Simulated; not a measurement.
**Mg5Al3: from a guess to a relaxed structure**

Aim: relax a trial structure of Mg5Al3 and see where it ends.

Program: an electronic-structure code. Level of theory: DFT PBE, scalar-relativistic, plane waves, PAW. These are calculated values, not measurements.

## Step 1: The system as given

It takes space group F-43m (No. 216, cubic). The conventional cell has a = 8.472 Å, b = 8.472 Å, c = 8.472 Å, α = 90.00°, β = 90.00°, γ = 90.00°. Mg (site symmetry -43m) has 12 Mg at 3.51 Å and 8 Al at 3.67 Å as nearest neighbours. Mg (site symmetry 3m) has 2 Al at 1.83 to 1.84 Å as nearest neighbours. Around Al (site symmetry -43m) lie 4 Mg at 1.84 Å. Al (site symmetry -43m) is surrounded by 4 Mg at 1.83 Å. Al (site symmetry -43m) is surrounded by 16 Mg at 3.51 to 3.67 Å and 4 Al at 3.67 Å.

Structure file:

```
CELL_PARAMETERS angstrom
0.00000 4.23612 4.23612
4.23612 0.00000 4.23612
4.23612 4.23612 0.00000
ATOMIC_POSITIONS crystal
Mg 0.50000 0.50000 0.50000
Mg 0.87464 0.87464 0.87464
Mg 0.87464 0.87464 0.37607
Mg 0.87464 0.37607 0.87464
Mg 0.37607 0.87464 0.87464
Al 0.00000 0.00000 0.00000
Al 0.75000 0.75000 0.75000
Al 0.25000 0.25000 0.25000
```

Recipe of the guess: random cell by space group and Wyckoff sites (F-43m, No. 216). The dimensions are guesses.

## Step 2: A first look at the guess

File input.yaml:

```yaml
crystal:
  lattice:
    - [0.0, 4.23612162, 4.23612162]
    - [4.23612162, 0.0, 4.23612162]
    - [4.23612162, 4.23612162, 0.0]
  atoms:
    - { symbol: Mg, position: [0.5, 0.5, 0.5] }
    - { symbol: Mg, position: [0.87464244, 0.87464244, 0.87464244] }
    - { symbol: Mg, position: [0.87464244, 0.87464244, 0.37607268] }
    - { symbol: Mg, position: [0.87464244, 0.37607268, 0.87464244] }
    - { symbol: Mg, position: [0.37607268, 0.87464244, 0.87464244] }
    - { symbol: Al, position: [0.0, 0.0, 0.0] }
    - { symbol: Al, position: [0.75, 0.75, 0.75] }
    - { symbol: Al, position: [0.25, 0.25, 0.25] }
basis:
  ecutwfc: 420
kpoints:
  mp_grid: { grid: [4, 4, 4] }
hamiltonian:
  xc: pbe
scf:
  occupations: { method: gaussian, width: 0.1 }
  lower_state_search: "off"
output:
  forces: true
  stress: true
  eigenvalues: true
```

The run is started by

```bash
dft run input.yaml --threads 1 --pin off --max-ram 2560MiB --backend cpu --events-out ev --progress --plain --runs-dir out
```

Standard output, cut to the lines that bear on the results:

```text
[...]
SCF converged after 7 iterations
Free energy (F): -11199.392457 eV
[...]
E sigma→0 (E₀):  -11199.387841 eV
Entropy (-TS):   -0.009232 eV (-1.154 meV/atom)
Fermi energy:    6.690156 eV
[...]
--- Forces (eV/Å), atoms counted from 1 ---
  atom   1  Mg     0.00000000     0.00000000     0.00000000
  atom   2  Mg     0.21316917     0.21316917     0.21316917
  atom   3  Mg    -0.21316917    -0.21316917     0.21316917
  atom   4  Mg    -0.21316917     0.21316917    -0.21316917
  atom   5  Mg     0.21316917    -0.21316917    -0.21316917
  atom   6  Al    -0.00000000     0.00000000    -0.00000000
  atom   7  Al     0.00000000    -0.00000000     0.00000000
  atom   8  Al     0.00000000    -0.00000000    -0.00000000
[...]
--- Stress (GPa, compression-positive) ---
       56.858392       0.000000      -0.000000
        0.000000      56.858392       0.000000
       -0.000000       0.000000      56.858392
  P = ⅓ Tr σ = 56.8584 GPa (568.584 kbar)
--- Band table (eV; the first three rows and the last of 8) ---
[...]
```

Run time: 2.4 s. Hardware: 1 thread of AMD EPYC 7B13 (Zen 3), shared host; peak memory 0.41 GiB.

The probe gives pressure 56.9 GPa, largest force 0.37 eV/Å, gap on this mesh none (metal). A cheap, loose relaxation comes first.

## Step 3: Rough relaxation on the coarse mesh

Edit input.yaml of step 2 so:

```diff
@@ -27 +27,6 @@
   eigenvalues: true
+relax:
+  adjacent_minimum: "off"
+  f_tol: 0.04
+  max_steps: 70
+  cell: { stress_tol: 0.4 }
```

The run is started by

```bash
dft run input.yaml --threads 1 --pin off --max-ram 2560MiB --backend cpu --events-out ev --progress --plain --runs-dir out
```

Standard output:

```text
Warning: RAYON_NUM_THREADS=1 ignored (pool sized by the plan → 1); use --threads N
Engine: dft, x86_64-unknown-linux-gnu
Pseudopotentials: kind: paw
Pseudopotential: Mg, paw, valence charge 10, recommended cutoff 420 eV (normal), Mg.paw
Pseudopotential: Al, paw, valence charge 3, recommended cutoff 420 eV (normal), Al.paw
Functional definition: PBE
  parameter kappa = 0.804
  parameter beta = 0.06672455060314922
  exchange = pbe_x(kappa = kappa, mu = beta*pi^2/3)
  correlation = pbe_c(beta = beta)
Crystal: 8 atoms, lattice volume = 152.032 Å³
Basis set: ecut = 420 eV, 2975 PW (Γ), exchange–correlation on 90×90×90 points (8 copies of the dense FFT grid, shifted against one another)
Bands: 38, of which v1, the nominal top of the filled ones, is band 30 counted from 1 (29 counted from 0)
Symmetry: 24 space group operations
Space group: F-43m (ITA 216), of the structure as read, at distance tolerance 5.3e-5 Å
k-points: 8 of 64 (time reversal used)
Non-local potential: Mg, projectors of the file, l = 0: 3, l = 1: 2, l = 2: 1
Non-local potential: Al, projectors of the file, l = 0: 2, l = 1: 2, l = 2: 1
PAW form: soft (Blöchl's): semilocal exchange-correlation on the pseudo side does not see the compensation charge
PAW one-centre angular grid: Mg, 110 points (default); XC on 64 Gauss nodes
PAW one-centre angular grid: Al, 110 points (default); XC on 64 Gauss nodes
Initial density: superposition of atomic densities (neutral atoms: chi_scale 0, normalization atom), corrected by the library's trained network
Initial wavefunctions: pseudopotential atomic-orbital guess
Functional: x = pbe(κ = 0.804, μ = 0.2195149727645171), c = pbe(β = 0.06672455060314922)
SCF iter   1: F=—  HF=-11199.415226 eV  |F-HF|=—  |Δ(HF+E_count)|=         —  Δρ=5.82e-3  dr2=9.79e-2  ethr=1.77e-3  ⟨swp⟩=8.8  Hψ=1513  notcnv=0
preconditioner: auto → Resta (q_TF=auto, 2.330 Å⁻¹)  ε∞=5.8  [insulator: Δε(μ)=0.214 eV  Ē_g=5.983 eV  σ=0.100 eV  W_gap=0.57  n_scr=26 (ndim 8)  ℏωp=13.1 eV  f_vac=0.000  D(μ)=1.80/eV (n_scr^D=8)  ε∞_Penn≈5.8]
SCF iter   2: F=—  HF=-11199.395931 eV  |F-HF|=—  |Δ(HF+E_count)|=   1.93e-2  Δρ=3.06e-3  dr2=1.80e-2  ethr=1.66e-4  ⟨swp⟩=1.6  Hψ=376  notcnv=0  defer=2
SCF iter   3: F=—  HF=-11199.392653 eV  |F-HF|=—  |Δ(HF+E_count)|=   3.28e-3  Δρ=9.70e-4  dr2=1.67e-3  ethr=3.05e-5  ⟨swp⟩=2.0  Hψ=331  notcnv=0  defer=2
SCF iter   4: F=—  HF=-11199.392434 eV  |F-HF|=—  |Δ(HF+E_count)|=   2.20e-4  Δρ=1.56e-4  dr2=6.79e-5  ethr=2.83e-6  ⟨swp⟩=2.0  Hψ=358  notcnv=0  defer=2
SCF iter   5: F=—  HF=-11199.392457 eV  |F-HF|=—  |Δ(HF+E_count)|=   2.31e-5  Δρ=4.59e-5  dr2=2.96e-6  ethr=1.15e-7  ⟨swp⟩=2.0  Hψ=338  notcnv=0  defer=2
SCF iter   6: F=—  HF=-11199.392457 eV  |F-HF|=—  |Δ(HF+E_count)|=   5.86e-7  Δρ=1.06e-5  dr2=1.09e-7  ethr=5.02e-9  ⟨swp⟩=2.6  Hψ=523  notcnv=0  defer=2
SCF iter   7: F=-11199.392457 eV  HF=-11199.392457 eV  |F-HF|=3.15e-9  |Δ(HF+E_count)|=   1.72e-8  Δρ=2.59e-6  dr2=1.00e-8  ethr=1.69e-10  ⟨swp⟩=9.5  Hψ=1301  notcnv=0
SCF 1 converged in 7 iterations: F = -11199.392457 eV  dr2 = 1.00e-8
relax step   1: F+E_penalty+E_count = -11199.39245730 eV  Δ(F+E_penalty+E_count) = +0.000e0 eV  max|allowed force component| = 2.132e-1 eV/Å  Δτ_max = 0.0000 Å  P = +56.858 GPa  Ω = 152.032 Å³  (7 SCF iters, dr2 threshold 1.00e-7 eV, accepted)
Crystal: 8 atoms, lattice volume = 175.369 Å³
Basis set: ecut = 420 eV, 3479 PW (Γ), exchange–correlation on 90×90×90 points (8 copies of the dense FFT grid, shifted against one another)
Initial density: handed on by an earlier stage of this run
Initial wavefunctions: those handed on with the density
iter 1 solved again at ethr=6.75e-4 eV; its pass at ethr=3.10e-3 eV (dr2=3.98e-1 eV) is discarded
SCF iter   1: F=—  HF=-11206.349602 eV  |F-HF|=—  |Δ(HF+E_count)|=         —  Δρ=8.79e-3  dr2=3.97e-1  ethr=6.75e-4  ⟨swp⟩=1.0  Hψ=1820  notcnv=0
preconditioner: auto → Resta (q_TF=auto, 2.275 Å⁻¹)  ε∞=5.9  [insulator: Δε(μ)=0.165 eV  Ē_g=5.506 eV  σ=0.100 eV  W_gap=0.61  n_scr=26 (ndim 8)  ℏωp=12.2 eV  f_vac=0.000  D(μ)=2.57/eV (n_scr^D=14)  ε∞_Penn≈5.9]
SCF iter   2: F=—  HF=-11206.263491 eV  |F-HF|=—  |Δ(HF+E_count)|=   8.61e-2  Δρ=3.98e-3  dr2=5.45e-2  ethr=6.72e-4  ⟨swp⟩=2.4  Hψ=388  notcnv=0
SCF iter   3: F=—  HF=-11206.250271 eV  |F-HF|=—  |Δ(HF+E_count)|=   1.32e-2  Δρ=1.31e-3  dr2=4.36e-3  ethr=9.24e-5  ⟨swp⟩=1.9  Hψ=352  notcnv=0  defer=1
SCF iter   4: F=—  HF=-11206.249096 eV  |F-HF|=—  |Δ(HF+E_count)|=   1.18e-3  Δρ=2.27e-4  dr2=1.86e-4  ethr=7.38e-6  ⟨swp⟩=2.0  Hψ=352  notcnv=0  defer=2
SCF iter   5: F=—  HF=-11206.249095 eV  |F-HF|=—  |Δ(HF+E_count)|=   1.24e-6  Δρ=6.29e-5  dr2=5.80e-6  ethr=3.16e-7  ⟨swp⟩=2.0  Hψ=497  notcnv=0  defer=2
SCF iter   6: F=-11206.249097 eV  HF=-11206.249097 eV  |F-HF|=3.96e-8  |Δ(HF+E_count)|=   2.37e-6  Δρ=1.50e-5  dr2=4.54e-7  ethr=1.36e-9  ⟨swp⟩=9.2  Hψ=1404  notcnv=0
SCF 2 converged in 6 iterations: F = -11206.249097 eV  dr2 = 4.54e-7
relax step   2: F+E_penalty+E_count = -11206.24909696 eV  Δ(F+E_penalty+E_count) = -6.857e0 eV  max|allowed force component| = 1.274e-1 eV/Å  Δτ_max = 0.0023 Å  P = +38.724 GPa  Ω = 175.369 Å³  energy of the carried Pulay correction = -3.178e-3 eV  (6 SCF iters, dr2 threshold 8.00e-7 eV, accepted)
Crystal: 8 atoms, lattice volume = 200.979 Å³
Basis set: ecut = 420 eV, 3839 PW (Γ), exchange–correlation on 90×90×90 points (8 copies of the dense FFT grid, shifted against one another)
iter 1 solved again at ethr=6.59e-4 eV; its pass at ethr=3.10e-3 eV (dr2=3.89e-1 eV) is discarded
SCF iter   1: F=—  HF=-11211.460002 eV  |F-HF|=—  |Δ(HF+E_count)|=         —  Δρ=7.32e-3  dr2=3.87e-1  ethr=6.59e-4  ⟨swp⟩=1.0  Hψ=1798  notcnv=0
preconditioner: auto → Kerker (q_TF=auto, 2.224 Å⁻¹)  [metal: Δε(μ)=0.041 eV  Ē_g=5.144 eV  σ=0.100 eV  W_gap=0.23  n_scr=26 (ndim 8)  ℏωp=11.4 eV  f_vac=0.000  D(μ)=4.81/eV (n_scr^D=26)]
SCF iter   2: F=—  HF=-11211.395986 eV  |F-HF|=—  |Δ(HF+E_count)|=   6.40e-2  Δρ=3.98e-3  dr2=1.09e-1  ethr=6.56e-4  ⟨swp⟩=2.1  Hψ=356  notcnv=0
SCF iter   3: F=—  HF=-11211.372349 eV  |F-HF|=—  |Δ(HF+E_count)|=   2.36e-2  Δρ=1.07e-3  dr2=7.49e-3  ethr=1.85e-4  ⟨swp⟩=2.2  Hψ=385  notcnv=0
SCF iter   4: F=—  HF=-11211.370400 eV  |F-HF|=—  |Δ(HF+E_count)|=   1.95e-3  Δρ=3.50e-4  dr2=2.50e-4  ethr=1.27e-5  ⟨swp⟩=2.1  Hψ=365  notcnv=0
SCF iter   5: F=—  HF=-11211.370266 eV  |F-HF|=—  |Δ(HF+E_count)|=   1.35e-4  Δρ=1.20e-4  dr2=4.65e-5  ethr=4.24e-7  ⟨swp⟩=2.0  Hψ=517  notcnv=0
SCF iter   6: F=—  HF=-11211.370259 eV  |F-HF|=—  |Δ(HF+E_count)|=   6.19e-6  Δρ=2.49e-5  dr2=1.87e-6  ethr=7.89e-8  ⟨swp⟩=2.0  Hψ=383  notcnv=0
SCF iter   7: F=-11211.370260 eV  HF=-11211.370260 eV  |F-HF|=5.40e-8  |Δ(HF+E_count)|=   2.51e-7  Δρ=7.59e-6  dr2=2.08e-7  ethr=1.36e-9  ⟨swp⟩=8.8  Hψ=1345  notcnv=0
SCF 3 converged in 7 iterations: F = -11211.370260 eV  dr2 = 2.08e-7
relax step   3: F+E_penalty+E_count = -11211.37025965 eV  Δ(F+E_penalty+E_count) = -5.121e0 eV  max|allowed force component| = 5.715e-2 eV/Å  Δτ_max = 0.0030 Å  P = +26.284 GPa  Ω = 200.979 Å³  energy of the carried Pulay correction = -6.187e-3 eV  (7 SCF iters, dr2 threshold 8.00e-7 eV, accepted)
[... from here on, the SCF cycles and remarks between the steps are left out ...]
relax step   4: F+E_penalty+E_count = -11215.11996329 eV  Δ(F+E_penalty+E_count) = -3.750e0 eV  max|allowed force component| = 2.941e-3 eV/Å  Δτ_max = 0.0020 Å  P = +17.264 GPa  Ω = 228.968 Å³  energy of the carried Pulay correction = -9.022e-3 eV  (7 SCF iters, dr2 threshold 8.00e-7 eV, accepted)
relax step   5: F+E_penalty+E_count = -11217.71856101 eV  Δ(F+E_penalty+E_count) = -2.599e0 eV  max|allowed force component| = 1.472e-3 eV/Å  Δτ_max = 0.0003 Å  P = +10.478 GPa  Ω = 259.442 Å³  energy of the carried Pulay correction = -1.168e-2 eV  (7 SCF iters, dr2 threshold 8.00e-7 eV, accepted)
relax step   6: F+E_penalty+E_count = -11219.29511821 eV  Δ(F+E_penalty+E_count) = -1.577e0 eV  max|allowed force component| = 1.671e-3 eV/Å  Δτ_max = 0.0002 Å  P = +5.055 GPa  Ω = 292.507 Å³  energy of the carried Pulay correction = -1.418e-2 eV  (7 SCF iters, dr2 threshold 8.00e-7 eV, accepted)
relax step   7: F+E_penalty+E_count = -11219.86970884 eV  Δ(F+E_penalty+E_count) = -5.746e-1 eV  max|allowed force component| = 3.279e-5 eV/Å  Δτ_max = 0.0005 Å  P = +0.252 GPa  Ω = 328.011 Å³  energy of the carried Pulay correction = -1.650e-2 eV  (8 SCF iters, dr2 threshold 8.00e-7 eV, accepted)
relax step   8: F+E_penalty+E_count = -11221.13980462 eV  Δ(F+E_penalty+E_count) = -1.270e0 eV  max|allowed force component| = 7.647e-4 eV/Å  Δτ_max = 0.0000 Å  P = +4.209 GPa  Ω = 328.011 Å³  stress off target by 4.21e0 GPa  SCF on the basis re-selected at this cell (its energy is not comparable with the rows above)  (8 SCF iters)
relax step   9: F+E_penalty+E_count = -11221.84387704 eV  Δ(F+E_penalty+E_count) = -7.041e-1 eV  max|allowed force component| = 1.128e-4 eV/Å  Δτ_max = 0.0004 Å  P = +2.181 GPa  Ω = 364.282 Å³  energy of the carried Pulay correction = -3.287e-3 eV  (7 SCF iters, dr2 threshold 8.00e-7 eV, accepted)
relax step  10: F+E_penalty+E_count = -11222.19689809 eV  Δ(F+E_penalty+E_count) = -3.530e-1 eV  max|allowed force component| = 1.730e-3 eV/Å  Δτ_max = 0.0001 Å  P = +0.642 GPa  Ω = 406.661 Å³  energy of the carried Pulay correction = -7.949e-3 eV  (8 SCF iters, dr2 threshold 8.00e-7 eV, accepted)
relax step  11: F+E_penalty+E_count = -11222.24205798 eV  Δ(F+E_penalty+E_count) = -4.516e-2 eV  max|allowed force component| = 1.333e-3 eV/Å  Δτ_max = 0.0006 Å  P = +0.107 GPa  Ω = 427.359 Å³  energy of the carried Pulay correction = -9.942e-3 eV  (7 SCF iters, dr2 threshold 8.00e-7 eV, accepted)
Basis set: ecut = 420 eV, 8363 PW (Γ), exchange–correlation on 120×120×120 points (8 copies of the dense FFT grid, shifted against one another)
iter 1 solved again at ethr=1.28e-6 eV; its pass at ethr=3.10e-3 eV (dr2=7.54e-4 eV) is discarded
SCF iter   1: F=—  HF=-11222.260682 eV  |F-HF|=—  |Δ(HF+E_count)|=         —  Δρ=1.53e-4  dr2=2.29e-5  ethr=1.28e-6  ⟨swp⟩=3.0  Hψ=1987  notcnv=0
preconditioner: auto → Kerker (q_TF=auto, 1.961 Å⁻¹)  [metal: Δε(μ)=0.083 eV  Ē_g=3.764 eV  σ=0.100 eV  W_gap=0.38  n_scr=58 (ndim 8)  ℏωp=7.8 eV  f_vac=0.000  D(μ)=7.48/eV (n_scr^D=50)]
SCF iter   2: F=—  HF=-11222.262246 eV  |F-HF|=—  |Δ(HF+E_count)|=   1.56e-3  Δρ=7.75e-5  dr2=5.59e-6  ethr=3.89e-8  ⟨swp⟩=2.0  Hψ=504  notcnv=0
SCF iter   3: F=—  HF=-11222.262813 eV  |F-HF|=—  |Δ(HF+E_count)|=   5.67e-4  Δρ=1.80e-5  dr2=6.26e-7  ethr=9.48e-9  ⟨swp⟩=3.0  Hψ=505  notcnv=0
SCF iter   4: F=—  HF=-11222.262834 eV  |F-HF|=—  |Δ(HF+E_count)|=   2.13e-5  Δρ=1.88e-6  dr2=4.37e-8  ethr=1.06e-9  ⟨swp⟩=2.0  Hψ=385  notcnv=0
SCF iter   5: F=—  HF=-11222.262835 eV  |F-HF|=—  |Δ(HF+E_count)|=   1.36e-7  Δρ=7.73e-7  dr2=6.08e-9  ethr=7.40e-11  ⟨swp⟩=2.0  Hψ=370  notcnv=0
SCF iter   6: F=-11222.262835 eV  HF=-11222.262835 eV  |F-HF|=4.17e-10  |Δ(HF+E_count)|=   9.49e-9  Δρ=2.54e-7  dr2=6.25e-10  ethr=8.68e-12  ⟨swp⟩=7.5  Hψ=1084  notcnv=0
SCF 12 converged in 6 iterations: F = -11222.262835 eV  dr2 = 6.25e-10
relax step  12: F+E_penalty+E_count = -11222.26283461 eV  Δ(F+E_penalty+E_count) = -2.078e-2 eV  max|allowed force component| = 1.290e-3 eV/Å  Δτ_max = 0.0000 Å  P = +0.168 GPa  Ω = 427.359 Å³  stress off target by 1.68e-1 GPa  SCF on the basis re-selected at this cell (its energy is not comparable with the rows above)  (6 SCF iters)
basis re-selected at this cell: Δ(F+E_penalty+E_count) = -2.078e-2 eV, ΔP = +0.061 GPa vs the last step (what re-selecting the basis moved, of the pressure what is left beyond the Pulay correction that the steps carried, after the strain that the cell walked since its last selection, with what the two solves' SCF thresholds leave and, on support functions, any second-order correction that the steps lacked; it is no measure of the basis error at this ecutwfc). The dense FFT grid was sized anew with the basis: this SCF ran on 60×60×60 points, the steps before it on 54×54×54, so part of this shift can come from that change (see relax.cell in the input reference). This SCF's stress stands 1.68e-1 GPa from its target on what of the cell is left free (relax.cell.stress_tol is 4.00e-1 GPa) and its largest allowed force component is 1.29e-3 eV/Å (relax.f_tol is 4.00e-2 eV/Å): within both
SCF converged after 6 iterations
Free energy (F): -11222.262835 eV
Harris-Foulkes:  -11222.262835 eV  (|F-HF|=4.17e-10)
Internal energy: -11222.225437 eV  (E = F + TS)
E sigma→0 (E₀):  -11222.244136 eV
Entropy (-TS):   -0.037398 eV (-4.675 meV/atom)
Fermi energy:    0.368369 eV
--- Per-component energies (eV) ---
  E_band       = -2074.031327
  E_kinetic    = 421.258540
  E_local      = -10692.105831  (includes V_loc(G=0)·N_el)
  E_nonlocal   = 517.971972
  E_hartree    = 4042.901648
  E_xc         = -244.989009
  E_vxc        = -248.123066  (∫ρ·V_xc dr)
  E_paw        = -2867.826055  (= ΣΔE_a)
  E_vpaw       = -158.835219  (= ΣTr[D̂ρ^β])
  E_aug_tail   = -0.000021  (compensation charges beyond the density's cutoff)
  E_ewald      = -2399.436680
  E_smearing   = -0.037398  (= −TS)
  E_closure    = -0.000000  (closes the sum)
  Σ components = -11222.262835   (vs F -11222.262835, Δ=0.00e0)
--- Forces (eV/Å), atoms counted from 1 ---
  atom   1  Mg     0.00000000     0.00000000     0.00000000
  atom   2  Mg     0.00128967     0.00128967     0.00128967
  atom   3  Mg    -0.00128967    -0.00128967     0.00128967
  atom   4  Mg    -0.00128967     0.00128967    -0.00128967
  atom   5  Mg     0.00128967    -0.00128967    -0.00128967
  atom   6  Al    -0.00000000     0.00000000     0.00000000
  atom   7  Al     0.00000000    -0.00000000    -0.00000000
  atom   8  Al     0.00000000    -0.00000000    -0.00000000
  max |Σ_I F_I| component: 1.82e-17 eV/Å
--- Stress (GPa, compression-positive) ---
        0.168492      -0.000000       0.000000
        0.000000       0.168492       0.000000
       -0.000000       0.000000       0.168492
  P = ⅓ Tr σ = 0.1685 GPa (1.685 kbar)
--- Band table (eV; the first three rows and the last of 8) ---
  k-point 0: bands = ["-76.2377", "-75.7200", "-75.7199", "-75.7199", "-75.7199", "-43.0027", "-43.0027", "-43.0027", "-42.5036", "-42.5036", "-42.5036", "-42.5036", "-42.5036", "-42.5034", "-42.5034", "-42.5034", "-42.4300", "-42.4292", "-42.4292", "-42.4292", "-5.2123", "-4.2219", "-4.0403", "-1.4527", "-1.4527", "-1.4527", "-0.8272", "-0.3083", "-0.3083", "-0.3083", "0.8607", "0.8607", "0.8607", "1.7790", "1.7790", "2.5330", "2.5330", "2.5330"]
  k-point 1: bands = ["-76.2377", "-75.7200", "-75.7199", "-75.7199", "-75.7199", "-43.0027", "-43.0027", "-43.0027", "-42.5036", "-42.5036", "-42.5036", "-42.5036", "-42.5036", "-42.5034", "-42.5034", "-42.5034", "-42.4299", "-42.4293", "-42.4292", "-42.4292", "-5.1089", "-4.3019", "-4.1546", "-1.5183", "-1.5183", "-1.4657", "-0.8899", "-0.1827", "-0.1827", "0.1131", "0.7569", "0.7569", "0.9039", "2.0271", "2.0271", "2.0830", "2.7052", "2.7052"]
  k-point 2: bands = ["-76.2377", "-75.7200", "-75.7199", "-75.7199", "-75.7199", "-43.0027", "-43.0027", "-43.0027", "-42.5036", "-42.5036", "-42.5036", "-42.5035", "-42.5035", "-42.5035", "-42.5035", "-42.5034", "-42.4298", "-42.4294", "-42.4292", "-42.4292", "-4.9448", "-4.4964", "-4.2113", "-1.5726", "-1.5726", "-1.5573", "-0.5082", "-0.1167", "-0.1167", "-0.0966", "0.8548", "0.8548", "1.1042", "1.9121", "1.9121", "2.3815", "2.9873", "3.1199"]
  k-point 7: bands = ["-76.2377", "-75.7199", "-75.7199", "-75.7199", "-75.7199", "-43.0027", "-43.0027", "-43.0027", "-42.5036", "-42.5036", "-42.5036", "-42.5036", "-42.5035", "-42.5035", "-42.5035", "-42.5035", "-42.4296", "-42.4296", "-42.4292", "-42.4292", "-4.7174", "-4.6806", "-4.3021", "-1.9119", "-1.6390", "-0.8329", "-0.7928", "-0.7768", "0.4572", "0.4801", "0.8787", "0.9053", "1.1159", "1.8700", "2.0692", "2.4555", "2.8813", "3.0303"]
--- Relaxed structure (10 steps of the walk, 10 accepted, 2 SCFs on fresh bases) ---
  F+E_penalty+E_count = -11222.26283461 eV   max|allowed force component| = 1.290e-3 eV/Å   (the final SCF, on the basis selected at the relaxed cell)
  cell:  # Å, volume = 427.3593 Å³
    - [2.2080415766231007e-33, 5.97843801509847, 5.97843801509847]
    - [5.97843801509847, 3.6294139528696514e-33, 5.97843801509847]
    - [5.97843801509847, 5.97843801509847, 4.0784440127657585e-33]
  atoms:
    - { symbol: Mg, position: [0.5, 0.5, 0.5] }
    - { symbol: Mg, position: [0.8750039365585056, 0.8750039365585056, 0.8750039365585056] }
    - { symbol: Mg, position: [0.8750039365585056, 0.8750039365585056, 0.3749881903244834] }
    - { symbol: Mg, position: [0.8750039365585056, 0.3749881903244834, 0.8750039365585055] }
    - { symbol: Mg, position: [0.3749881903244834, 0.8750039365585056, 0.8750039365585055] }
    - { symbol: Al, position: [4.039087417546289e-20, -2.9193404107016854e-20, -2.9193404107017534e-20] }
    - { symbol: Al, position: [0.7500000000000001, 0.7500000000000001, 0.7500000000000001] }
    - { symbol: Al, position: [0.25, 0.25, 0.25] }
```

Wall time 50 s (1 thread of AMD EPYC 7B13 (Zen 3), shared host); peak memory 0.6 GiB.

Relaxation path:

| step | energy from step 1 (eV/cell) | largest force component (eV/Å) | pressure (GPa) | volume (Å³) |
| --- | --- | --- | --- | --- |
| 1 | 0.0000 | 0.2132 | 56.86 | 152.03 |
| 2 | -6.8566 | 0.1274 | 38.72 | 175.37 |
| 3 | -11.9778 | 0.0572 | 26.28 | 200.98 |
| 4 | -15.7275 | 0.0029 | 17.26 | 228.97 |
| 5 | -18.3261 | 0.0015 | 10.48 | 259.44 |
| 6 | -19.9027 | 0.0017 | 5.06 | 292.51 |
| 7 | -20.4773 | 0.0000 | 0.25 | 328.01 |
| 8 | -21.7473 | 0.0008 | 4.21 | 328.01 |
| 9 | -22.4514 | 0.0001 | 2.18 | 364.28 |
| 10 | -22.8044 | 0.0017 | 0.64 | 406.66 |
| 11 | -22.8496 | 0.0013 | 0.11 | 427.36 |
| 12 | -22.8704 | 0.0013 | 0.17 | 427.36 |

Step 1 is the start. Steps 8, 12 each repeat the geometry before them on a plane-wave basis chosen anew, so the energy can jump there without any move.

Lengths and angles in the start's conventional setting:

|  | before | after | change |
| --- | --- | --- | --- |
| a (Å) | 8.472 | 11.957 | +41.1 % |
| b (Å) | 8.472 | 11.957 | +41.1 % |
| c (Å) | 8.472 | 11.957 | +41.1 % |
| volume (Å³/atom) | 19.00 | 53.42 | +181.1 % |
| shortest distance (Å) | 1.829 | 2.589 | +41.5 % |
| space group (0.01 Å) | F-43m | F-43m | same |

The run keeps the 24 symmetry operations of the start, so it could not have lowered the symmetry.

[end of part 1 of 2]
